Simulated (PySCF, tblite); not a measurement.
# CH₈B₂GeO: geometry, infrared bands, NMR shifts, spin-spin couplings, electronic excitations and core binding energies

Wanted: the infrared bands, NMR shifts, spin-spin couplings, electronic excitations and core binding energies of CH₈B₂GeO (`BCB[O][GeH3]`), by calculation.

The runs use tblite 0.8.0 and PySCF 2.14.0, with density-fitted response routines of our own; the level of theory stands in each step. All values are computed, except where a source is named. Atoms count from 0, in the outputs and in this text.

**1. Starting geometry**

13 atoms, charge 0, multiplicity 1; geometry from: force field or distance geometry start.

Bonds of the start (Å): B0–C1 1.59, C1–B2 1.60, B2–O3 1.46, O3–Ge4 1.81, B0–H5 1.18, B0–H6 1.19, C1–H7 1.10, C1–H8 1.11, B2–H9 1.18, Ge4–H10 1.55, Ge4–H11 1.55, Ge4–H12 1.55.

**2. Optimising the geometry with GFN2-xTB**

The job: settings as JSON, then the geometry in Å.

```
{"job": {"kind": "relax", "xc": "GFN2-xTB", "basis": "xTB"}, "charge": 0, "multiplicity": 1}
B     -1.833000    -0.157200     1.091700
C     -1.344000     0.132200    -0.396600
B      0.041000     0.929600    -0.345000
O      1.228300     0.393100    -0.993800
Ge     2.104000    -0.479900     0.325500
H     -1.970600    -1.266200     1.471300
H     -2.096500     0.747600     1.812500
H     -2.096100     0.728400    -0.923800
H     -1.184000    -0.840500    -0.913200
H      0.059700     2.015200     0.129700
H      3.411500    -1.078000    -0.258000
H      1.221600    -1.632400     0.873600
H      2.453800     0.508600     1.472500
```

On the command line:

```sh
$ OMP_NUM_THREADS=1 python probes_run.py task.json out
```

This one command runs all jobs of the session in turn.

The log of the run:

```text
step      E/eV     max force
  0    -399.90567    2.779
  1    -400.06783    1.878
  2    -400.19994    1.650
  3    -400.25132    0.764
  4    -400.28551    0.393
  5    -400.29630    0.369
  6    -400.34193    0.450
  7    -400.35979    0.453
  8    -400.38683    0.371
  9    -400.40618    0.466
 10    -400.43047    0.429
 11    -400.45146    0.486
 12    -400.47483    0.518
 13    -400.50490    0.465
 14    -400.54571    0.544
 15    -400.58470    0.516
 16    -400.61154    0.492
 17    -400.63207    0.260
 18    -400.64614    0.434
 19    -400.65522    0.482
 20    -400.66515    0.270
 21    -400.67262    0.162
 22    -400.67744    0.196
 23    -400.68419    0.242
 24    -400.68958    0.201
 25    -400.69360    0.114
 26    -400.69603    0.100
 27    -400.69760    0.119
 28    -400.69902    0.091
 29    -400.70068    0.112
 30    -400.70266    0.108
 31    -400.70508    0.165
 32    -400.70798    0.193
 33    -400.71105    0.147
 34    -400.71408    0.187
 35    -400.71715    0.156
 36    -400.72082    0.226
 37    -400.72527    0.247
 38    -400.72997    0.203
 39    -400.73383    0.216
 40    -400.73657    0.121
 41    -400.73814    0.173
 42    -400.73962    0.120
 43    -400.74172    0.150
 44    -400.74410    0.143
 45    -400.74574    0.093
 46    -400.74670    0.088
 47    -400.74757    0.093
 48    -400.74885    0.121
 49    -400.75038    0.123
 50    -400.75181    0.098
 51    -400.75274    0.106
 52    -400.75402    0.101
 53    -400.75583    0.149
 54    -400.75796    0.139
 55    -400.75962    0.091
 56    -400.76067    0.085
 57    -400.76158    0.082
 58    -400.76281    0.126
 59    -400.76414    0.126
 60    -400.76521    0.089
 61    -400.76596    0.080
 62    -400.76661    0.076
 63    -400.76727    0.061
 64    -400.76771    0.040
 65    -400.76806    0.055
 66    -400.76845    0.067
 67    -400.76880    0.048
 68    -400.76900    0.031
 69    -400.76909    0.022
 70    -400.76918    0.034
 71    -400.76935    0.050
 72    -400.76968    0.068
 73    -400.77016    0.086
 74    -400.77062    0.069
 75    -400.77091    0.043
 76    -400.77109    0.040
 77    -400.77132    0.041
 78    -400.77174    0.080
 79    -400.77240    0.111
 80    -400.77310    0.106
 81    -400.77355    0.066
 82    -400.77372    0.029
 83    -400.77381    0.035
 84    -400.77392    0.034
 85    -400.77407    0.031
 86    -400.77421    0.029
 87    -400.77428    0.016
 88    -400.77432    0.018
 89    -400.77435    0.017
 90    -400.77441    0.024
 91    -400.77450    0.030
 92    -400.77462    0.026
 93    -400.77474    0.023
 94    -400.77483    0.022
 95    -400.77492    0.027
 96    -400.77504    0.035
 97    -400.77520    0.028
 98    -400.77534    0.027
 99    -400.77543    0.027
100    -400.77552    0.033
101    -400.77567    0.038
102    -400.77586    0.034
103    -400.77603    0.029
104    -400.77611    0.020
105    -400.77615    0.021
106    -400.77620    0.026
107    -400.77628    0.030
108    -400.77639    0.032
109    -400.77646    0.019
110    -400.77649    0.009
```

Along the way: (not every step is listed)

| step | energy from step 0 (eV) | largest force (eV/Å) |
| --- | --- | --- |
| 0 | 0.0000 | 2.7789 |
| 1 | -0.1622 | 1.8776 |
| 2 | -0.2943 | 1.6503 |
| 3 | -0.3457 | 0.7640 |
| 4 | -0.3798 | 0.3928 |
| 5 | -0.3906 | 0.3694 |
| 6 | -0.4363 | 0.4503 |
| 7 | -0.4541 | 0.4528 |
| 8 | -0.4812 | 0.3710 |
| 17 | -0.7264 | 0.2596 |
| 26 | -0.7904 | 0.0998 |
| 35 | -0.8115 | 0.1564 |
| 44 | -0.8384 | 0.1432 |
| 53 | -0.8502 | 0.1487 |
| 62 | -0.8609 | 0.0759 |
| 71 | -0.8637 | 0.0497 |
| 80 | -0.8674 | 0.1064 |
| 89 | -0.8687 | 0.0168 |
| 98 | -0.8697 | 0.0267 |
| 105 | -0.8705 | 0.0214 |
| 106 | -0.8705 | 0.0264 |
| 107 | -0.8706 | 0.0301 |
| 108 | -0.8707 | 0.0318 |
| 109 | -0.8708 | 0.0188 |
| 110 | -0.8708 | 0.0087 |

Distances of close pairs at the start and the end, largest changes first:

| bond | before (Å) | after (Å) | change (Å) |
| --- | --- | --- | --- |
| B2–O3 | 1.455 | 1.326 | -0.130 |
| O3–Ge4 | 1.808 | 1.740 | -0.068 |
| Ge4–H12 | 1.554 | 1.497 | -0.057 |
| Ge4–H10 | 1.552 | 1.499 | -0.053 |
| Ge4–H11 | 1.552 | 1.502 | -0.050 |
| B0–C1 | 1.593 | 1.554 | -0.039 |
| C1–H8 | 1.113 | 1.091 | -0.022 |
| B0–H6 | 1.186 | 1.170 | -0.016 |

The end geometry stands in the next job.

**3. Infrared spectrum with GFN2-xTB**

The job: settings as JSON, then the geometry in Å.

```
{"job": {"kind": "ir", "xc": "GFN2-xTB", "basis": "xTB"}, "charge": 0, "multiplicity": 1}
B     -1.792557    -0.026225     1.089293
C     -1.311507     0.075077    -0.384627
B     -0.083982     1.103691    -0.328889
O      1.150459     0.716761    -0.039191
Ge     2.096603    -0.666598     0.429170
H     -1.298881    -0.806318     1.814083
H     -2.601656     0.711020     1.503709
H     -2.069738     0.459546    -1.062182
H     -0.931323    -0.873662    -0.766379
H     -0.249086     2.251474    -0.536149
H      3.115612    -0.779708    -0.664188
H      1.269149    -1.913310     0.558758
H      2.702521    -0.251262     1.733088
```

The log of the run:

```text
mode    cm-1     km/mol
  1       8.6      0.48
  2      66.6      0.70
  3     113.1      0.95
  4     169.6      1.26
  5     224.5      1.03
  6     259.6      0.88
  7     420.3     25.63
  8     472.0     67.69
  9     583.9     94.32
 10     602.0    118.97
 11     706.5      5.01
 12     716.5     31.80
 13     758.3    266.07
 14     799.3    107.44
 15     802.5    171.13
 16     808.4     76.61
 17     862.8    103.15
 18     956.3     83.92
 19    1006.4     71.17
 20    1068.2     50.60
 21    1074.8    191.81
 22    1087.4     77.60
 23    1205.8    138.37
 24    1312.9    521.28
 25    1473.9      0.93
 26    1941.0     76.93
 27    2020.8    459.12
 28    2046.2    448.56
 29    2555.5    204.77
 30    2600.5    115.96
 31    2648.2    171.72
 32    2966.6     59.19
 33    3016.8     40.63
```

Which atoms move in the most intense modes:

| cm⁻¹ | km/mol | atoms |
| --- | --- | --- |
| 758 | 266.1 | H10 36 %, H12 32 %, H11 24 % |
| 802 | 171.1 | H12 47 %, H10 36 % |
| 1075 | 191.8 | H7 60 % |
| 1313 | 521.3 | B2 58 %, O3 33 % |
| 2021 | 459.1 | H10 46 %, H11 38 %, H12 14 % |
| 2046 | 448.6 | H12 68 %, H10 29 % |
| 2556 | 204.8 | H9 92 % |
| 2648 | 171.7 | H6 83 % |

**4. Optimising the geometry at PBE0-D3(BJ)/def2-SVP**

The job: settings as JSON, then the geometry in Å.

```
{"job": {"xc": "PBE0", "basis": "def2-SVP", "d3": "d3bj", "grid": 1, "shake": 0.01, "kind": "geom"}, "charge": 0, "multiplicity": 1}
B     -1.772150    -0.051780     1.093470
C     -1.317180     0.070550    -0.386780
B     -0.104180     1.101370    -0.337540
O      1.183690     0.719020    -0.042720
Ge     2.093790    -0.673280     0.418620
H     -1.302790    -0.801500     1.811700
H     -2.592080     0.709020     1.503950
H     -2.054280     0.465000    -1.067230
H     -0.933150    -0.868260    -0.747030
H     -0.251780     2.249040    -0.526130
H      3.106750    -0.782630    -0.655360
H      1.274950    -1.912390     0.565460
H      2.674240    -0.241050     1.723490
```

The log of the run:

```text
step   0  E = -2244.01894609  max force = 0.044513
step   1  E = -2244.02846709  max force = 0.021128
step   2  E = -2244.02957002  max force = 0.008067
step   3  E = -2244.02944197  max force = 0.010668
step   4  E = -2244.03043253  max force = 0.002831
step   5  E = -2244.03046198  max force = 0.000863
step   6  E = -2244.03047250  max force = 0.000628
step   7  E = -2244.03047441  max force = 0.000918
step   8  E = -2244.03047733  max force = 0.000539
step   9  E = -2244.03048194  max force = 0.000340
optimisation converged
```

Run time: 65 s. Hardware: 1 thread of Arm Neoverse V1, shared host; peak memory 0.54 GiB.

Along the way: (the energy doesn't fall at every step)

| step | energy from step 0 (eV) | largest force component (eV/Å) |
| --- | --- | --- |
| 0 | 0.0000 | 2.2890 |
| 1 | -0.2591 | 1.0864 |
| 2 | -0.2891 | 0.4148 |
| 3 | -0.2856 | 0.5486 |
| 4 | -0.3126 | 0.1456 |
| 5 | -0.3134 | 0.0444 |
| 6 | -0.3136 | 0.0323 |
| 7 | -0.3137 | 0.0472 |
| 8 | -0.3138 | 0.0277 |
| 9 | -0.3139 | 0.0175 |

Close pairs (by a distance rule), those that changed most:

| bond | before (Å) | after (Å) | change (Å) |
| --- | --- | --- | --- |
| O3–Ge4 | 1.726 | 1.801 | +0.074 |
| B0–H5 | 1.139 | 1.213 | +0.074 |
| Ge4–H10 | 1.480 | 1.534 | +0.054 |
| Ge4–H11 | 1.492 | 1.537 | +0.044 |
| B2–H9 | 1.172 | 1.215 | +0.043 |
| Ge4–H12 | 1.492 | 1.533 | +0.041 |
| B2–O3 | 1.375 | 1.346 | -0.030 |
| C1–H8 | 1.076 | 1.101 | +0.025 |

The end geometry stands in the next job.

| at the end point | value |
| --- | --- |
| point group (found at 0.08 Å tolerance) | C1 |
| rotational constants (GHz, main isotopes) | 6.799, 1.561, 1.395 |
| dipole moment (D) | 2.18 |

**5. NMR shieldings: PBE0/pcSseg-1**

The job: settings as JSON, then the geometry in Å.

```
{"job": {"kind": "nmr", "xc": "PBE0", "basis": "pcSseg-1"}, "charge": 0, "multiplicity": 1}
B     -1.788365    -0.067083     1.047611
C     -1.241416    -0.018192    -0.395453
B     -0.115113     1.109090    -0.353160
O      1.170359     0.873629    -0.032867
Ge     2.093323    -0.589658     0.466229
H     -1.318928    -0.836468     1.860074
H     -2.640375     0.706190     1.424575
H     -1.998579     0.335248    -1.112647
H     -0.790845    -0.972214    -0.711860
H     -0.401924     2.262902    -0.603833
H      3.189564    -0.758546    -0.593333
H      1.158798    -1.808059     0.524917
H      2.673425    -0.249361     1.843916
```

Method: GIAO PBE0/pcSseg-1 NMR shielding, non-relativistic, gas phase.

The log of the run:

```text
coarse grid: 47912 points
cycle   1  E = -2244.0234277471  dE = -4.398e-01  |g| = 1.122e+00  |ddm| = 3.125e+00
cycle   2  E = -2243.7503123395  dE =  2.731e-01  |g| = 1.612e+00  |ddm| = 1.616e+00
cycle   3  E = -2244.1489902186  dE = -3.987e-01  |g| = 3.307e-01  |ddm| = 1.243e+00
cycle   4  E = -2244.1682085973  dE = -1.922e-02  |g| = 7.034e-02  |ddm| = 2.368e-01
cycle   5  E = -2244.1688244860  dE = -6.159e-04  |g| = 8.870e-03  |ddm| = 4.782e-02
cycle   6  E = -2244.1688411732  dE = -1.669e-05  |g| = 3.831e-03  |ddm| = 1.139e-02
cycle   7  E = -2244.1688451753  dE = -4.002e-06  |g| = 3.884e-04  |ddm| = 3.547e-03
final grid: 100848 points
cycle   8  E = -2244.1688444342  dE = -2.954e-08  |g| = 4.241e-04  |ddm| = 1.214e-03
cycle   9  E = -2244.1688444101  dE =  2.413e-08  |g| = 5.575e-04  |ddm| = 6.346e-04
cycle  10  E = -2244.1688444642  dE = -5.416e-08  |g| = 9.112e-05  |ddm| = 3.894e-04
cycle  11  E = -2244.1688444657  dE = -1.446e-09  |g| = 9.778e-06  |ddm| = 5.898e-05
cycle  12  E = -2244.1688444657  dE = -1.228e-11  |g| = 1.779e-06  |ddm| = 9.709e-06
converged SCF energy = -2244.1688444657

GIAO shielding tensors (ppm)
atom      isotropic    diamagn.    paramagn.     s11        s22        s33       span
  0 B       16.748     193.480    -176.731    -62.475    -19.710    132.430    194.905
  1 C      133.027     259.137    -126.110     53.358    148.258    197.465    144.106
  2 B       51.734     193.647    -141.913     12.606     49.174     93.422     80.816
  3 O      125.904     400.476    -274.571    -95.394    117.559    355.547    450.941
  4 Ge    1425.032    2756.387   -1331.355   1312.414   1353.393   1609.291    296.877
  5 H       23.621      30.028      -6.406     16.077     25.783     29.004     12.927
  6 H       23.588      29.054      -5.466     17.353     26.366     27.045      9.692
  7 H       27.986      30.840      -2.854     25.622     27.640     30.696      5.073
  8 H       28.353      34.313      -5.960     25.120     28.520     31.420      6.300
  9 H       25.553      29.640      -4.088     23.330     25.664     27.664      4.334
 10 H       26.055      27.644      -1.589     19.922     21.717     36.525     16.603
 11 H       25.378      29.405      -4.027     19.008     22.452     34.675     15.666
 12 H       26.143      27.771      -1.628     20.146     21.621     36.661     16.515
```

It took 15 s on 1 thread of Arm Neoverse V1, shared host; peak memory 0.85 GiB.

The references, computed at this level on geometries of the same kind, shield at (ppm): ¹H TMS 31.27, ¹³C TMS 184.4, ¹⁷O H2O 334.6, ¹¹B BF3·OEt2 100.7, ⁷³Ge GeMe4 1330. Their shielding less the atom's gives the shift. The references are single molecules in the gas phase, so shifts against H2O, NH3, PH3, H3PO4 or CFCl3 are not on the usual liquid scales and can be off by tens of ppm. Atoms listed in one row are averaged.

| atoms | environment | σ (ppm) | δ (ppm) |
| --- | --- | --- | --- |
| C1 | sp3 CH2 bonded to 2 B | 133.0 | 51.4 |
| H5, H6 | hydrogen on a boron bonded to C | 23.60 | 7.66 |
| H9 | hydrogen on a boron bonded to C, O | 25.55 | 5.71 |
| H10, H11, H12 | hydrogen on a germanium bonded to O | 25.86 | 5.41 |
| H7, H8 | hydrogen on an sp3 CH2 bonded to 2 B | 28.17 | 3.10 |
| B0 | boron bonded to C, 2 H | 16.7 | 84.0 |
| B2 | boron bonded to C, O, H | 51.7 | 49.0 |
| O3 | oxygen bonded to B, Ge | 125.9 | 208.7 |
| Ge4 | germanium bonded to O, 3 H | 1425 | -95 |

The run also stored atomic charges by several schemes (e):

| atoms | Mulliken | IAO | Hirshfeld | ESP fit |
| --- | --- | --- | --- | --- |
| B0 | 0.11 | 0.05 | 0.14 | 0.36 |
| C1 | -0.63 | -0.57 | -0.22 | -0.46 |
| B2 | 0.41 | 0.29 | 0.19 | 0.54 |
| O3 | -0.68 | -0.56 | -0.26 | -0.47 |
| Ge4 | 0.48 | 0.71 | 0.42 | 0.42 |

Mayer bond orders: B0–C1 1.06, C1–B2 0.93, B2–O3 1.24, O3–Ge4 0.71.

**6. Spin-spin couplings: B3LYP/pcSseg-1+pcJ-1**

Settings changed since step 5:

```diff
@@ -1,2 +1,2 @@
-{"job": {"kind": "nmr", "xc": "PBE0", "basis": "pcSseg-1"}, "charge": 0, "multiplicity": 1}
+{"job": {"kind": "j", "xc": "B3LYP", "basis": "pcJ-1"}, "charge": 0, "multiplicity": 1}
 B     -1.788365    -0.067083     1.047611
```

Method: B3LYP/pcJ-1 Ge:pcSseg-1 indirect spin-spin coupling, non-relativistic, gas phase.

The log of the run:

```text
coarse grid: 47912 points
cycle   1  E = -2244.5638639333  dE = -4.578e-01  |g| = 1.230e+00  |ddm| = 2.949e+00
cycle   2  E = -2244.1267883682  dE =  4.371e-01  |g| = 1.928e+00  |ddm| = 1.901e+00
cycle   3  E = -2244.7072709466  dE = -5.805e-01  |g| = 4.254e-01  |ddm| = 1.533e+00
cycle   4  E = -2244.7383639852  dE = -3.109e-02  |g| = 8.670e-02  |ddm| = 2.941e-01
cycle   5  E = -2244.7393072884  dE = -9.433e-04  |g| = 1.505e-02  |ddm| = 6.182e-02
cycle   6  E = -2244.7393612725  dE = -5.398e-05  |g| = 6.155e-03  |ddm| = 1.753e-02
cycle   7  E = -2244.7393703221  dE = -9.050e-06  |g| = 6.335e-04  |ddm| = 4.813e-03
final grid: 100848 points
cycle   8  E = -2244.7393408652  dE = -2.218e-08  |g| = 7.649e-04  |ddm| = 1.522e-03
cycle   9  E = -2244.7393407631  dE =  1.022e-07  |g| = 1.094e-03  |ddm| = 1.094e-03
cycle  10  E = -2244.7393409575  dE = -1.945e-07  |g| = 1.804e-04  |ddm| = 7.003e-04
cycle  11  E = -2244.7393409634  dE = -5.824e-09  |g| = 1.634e-05  |ddm| = 1.166e-04
cycle  12  E = -2244.7393409634  dE = -6.639e-11  |g| = 2.904e-06  |ddm| = 1.568e-05
converged SCF energy = -2244.7393409634

Indirect spin-spin couplings (Hz)
  i      j    bonds     total        FC       PSO       DSO        SD
  0 B    1 C    1     43.755    47.317    -3.711     0.164    -0.015
  0 B    2 B    2     -0.059    -1.032     0.476     0.084     0.413
  0 B    3 O    3     -1.180    -0.613    -0.226    -0.012    -0.329
  0 B    5 H    1    134.011   134.711    -1.600     0.469     0.431
  0 B    6 H    1    136.787   137.468    -1.555     0.403     0.471
  0 B    7 H    2     -7.867    -7.151    -0.379    -0.365     0.029
  0 B    8 H    2     -7.946    -7.231    -0.441    -0.296     0.023
  0 B    9 H    3      0.045    -0.049     0.208    -0.111    -0.003
  0 B   10 H    5     -0.391    -0.013     0.210    -0.582    -0.006
  0 B   11 H    5      0.563     0.482    -0.220     0.331    -0.029
  1 C    2 B    1     35.955    37.752    -2.162     0.271     0.093
  1 C    3 O    2      2.535     1.163     1.392    -0.020         -
  1 C    5 H    2      4.288     4.815    -0.416    -0.111         -
  1 C    6 H    2      5.157     5.713    -0.399    -0.157         -
  1 C    7 H    1    133.476   131.104     1.653     0.718         -
  1 C    8 H    1    130.130   127.632     1.676     0.823         -
  1 C    9 H    2     17.644    17.846    -0.127    -0.075         -
  1 C   10 H    4     -0.293    -0.028     0.106    -0.371         -
  1 C   11 H    4      0.285     0.102    -0.164     0.347         -
  2 B    3 O    1     -3.382    -9.956     6.946    -0.177    -0.193
  2 B    5 H    3     -0.280    -0.445     0.176    -0.009    -0.001
  2 B    6 H    3     -0.457    -0.596     0.072     0.055     0.012
  2 B    7 H    2    -11.006   -10.690    -0.420     0.047     0.056
  2 B    8 H    2     -7.614    -7.501    -0.201     0.037     0.050
  2 B    9 H    1    162.994   162.826    -1.288     1.051     0.406
  2 B   10 H    3      1.603     1.980     0.338    -0.724     0.009
  2 B   11 H    3      0.649     0.849    -0.052    -0.126    -0.022
  2 B   12 H    3      2.080     2.452     0.341    -0.723     0.010
  3 O    7 H    3     -3.742    -4.045     0.175     0.128         -
  3 O    8 H    3     -2.451    -2.636     0.279    -0.094         -
  3 O    9 H    2    -24.270   -25.067     0.829    -0.032         -
  3 O   10 H    2    -10.994   -11.185    -0.100     0.291         -
  3 O   11 H    2      0.153    -0.143    -0.098     0.394         -
  3 O   12 H    2    -11.319   -11.507    -0.100     0.289         -
  5 H    6 H    2      5.563     5.622     1.633    -1.691         -
  5 H    7 H    3      9.071     9.201     1.794    -1.924         -
  5 H    8 H    3      9.094     8.986    -0.013     0.120         -
  5 H    9 H    4     -0.200    -0.232     0.940    -0.908         -
  5 H   10 H    6     -0.848     0.564     0.577    -1.988         -
  5 H   11 H    6      1.095     0.070    -1.007     2.033         -
  6 H    7 H    3      6.435     6.504     0.179    -0.248         -
  6 H    8 H    3     10.988    11.095     1.786    -1.894         -
  6 H    9 H    4      0.565     0.487     0.029     0.049         -
  6 H   10 H    6     -0.640     0.114     0.707    -1.462         -
  6 H   11 H    6      0.233    -0.006     0.458    -0.218         -
  7 H    8 H    2      1.046     0.522     2.936    -2.412         -
  7 H    9 H    3      4.815     4.757    -0.165     0.223         -
  7 H   10 H    5     -0.487     0.038     0.733    -1.258         -
  7 H   11 H    5      0.690     0.336     0.798    -0.444         -
  7 H   12 H    5     -0.398     0.319     0.980    -1.697         -
  8 H    9 H    3      3.338     3.279     1.767    -1.708         -
  8 H   10 H    5     -0.870    -0.001     0.010    -0.880         -
  8 H   11 H    5      0.847    -0.673    -1.887     3.406         -
  8 H   12 H    5     -1.702    -0.152     0.556    -2.105         -
  9 H   10 H    4     -0.570     0.000     0.863    -1.433         -
  9 H   11 H    4      0.924     1.324     1.015    -1.415         -
  9 H   12 H    4     -0.859    -0.316     0.834    -1.377         -
 10 H   11 H    2     25.612    29.205     1.161    -4.754         -
 10 H   12 H    2     23.535    27.152     1.242    -4.859         -
 11 H   12 H    2     24.219    27.799     1.148    -4.728         -
```

Run time: 43 s. Hardware: 1 thread of Arm Neoverse V1, shared host; peak memory 0.92 GiB.

A choice of the couplings up to four bonds, sorted by the number of bonds, with means over like pairs; isotopes 11B, 13C, 1H, 17O:

| pair | bonds | J (Hz) | Fermi contact (Hz) | dihedral (°) |
| --- | --- | --- | --- | --- |
| B2–H9 | 1 | 163.0 | 162.8 | – |
| B0–H5 | 1 | 135.4 | 136.1 | – |
| C1–H7 | 1 | 131.8 | 129.4 | – |
| B0–C1 | 1 | 43.8 | 47.3 | – |
| C1–B2 | 1 | 36.0 | 37.8 | – |
| B2–O3 | 1 | -3.4 | -10.0 | – |
| H10–H11 | 2 | 24.5 | 28.1 | – |
| O3–H9 | 2 | -24.3 | -25.1 | – |
| C1–H9 | 2 | 17.6 | 17.8 | – |
| B2–H7 | 2 | -9.3 | -9.1 | – |
| B0–H7 | 2 | -7.9 | -7.2 | – |
| O3–H10 | 2 | -7.4 | -7.6 | – |
| H5–H6 | 2 | 5.6 | 5.6 | – |
| C1–H5 | 2 | 4.7 | 5.3 | – |
| C1–O3 | 2 | 2.5 | 1.2 | – |
| H5–H7 | 3 | 8.9 | 8.9 | – |
| H7–H9 | 3 | 4.1 | 4.0 | – |
| O3–H7 | 3 | -3.1 | -3.3 | – |
| B2–H10 | 3 | 1.4 | 1.8 | – |
| B0–O3 | 3 | -1.2 | -0.6 | 88 |

The spin-dipole term was solved for some atoms only; pairs without it lack that part.

The response was solved for the nuclei of B, C, H alone, so couplings that need other nuclei can be missing.

Quadrupole couplings from the field gradients of the same density:

| atom | isotope | eQq/h (MHz) | η |
| --- | --- | --- | --- |
| Ge4 | 73Ge | -84.0 | 0.02 |
| O3 | 17O | -5.976 | 0.65 |
| B0 | 11B | 5.508 | 0.04 |
| B2 | 11B | 3.929 | 0.31 |

Shifts (PBE0/pcSseg-1, unscaled) and these couplings together give the proton spectrum at 400 MHz below. Couplings to quadrupolar nuclei are left out.

¹H NMR δ 7.66 (br, 2H), 5.71 (br, 1H), 5.41 (s, 3H), 3.10 (m, 2H).

(Continued in part 2 of 2.)
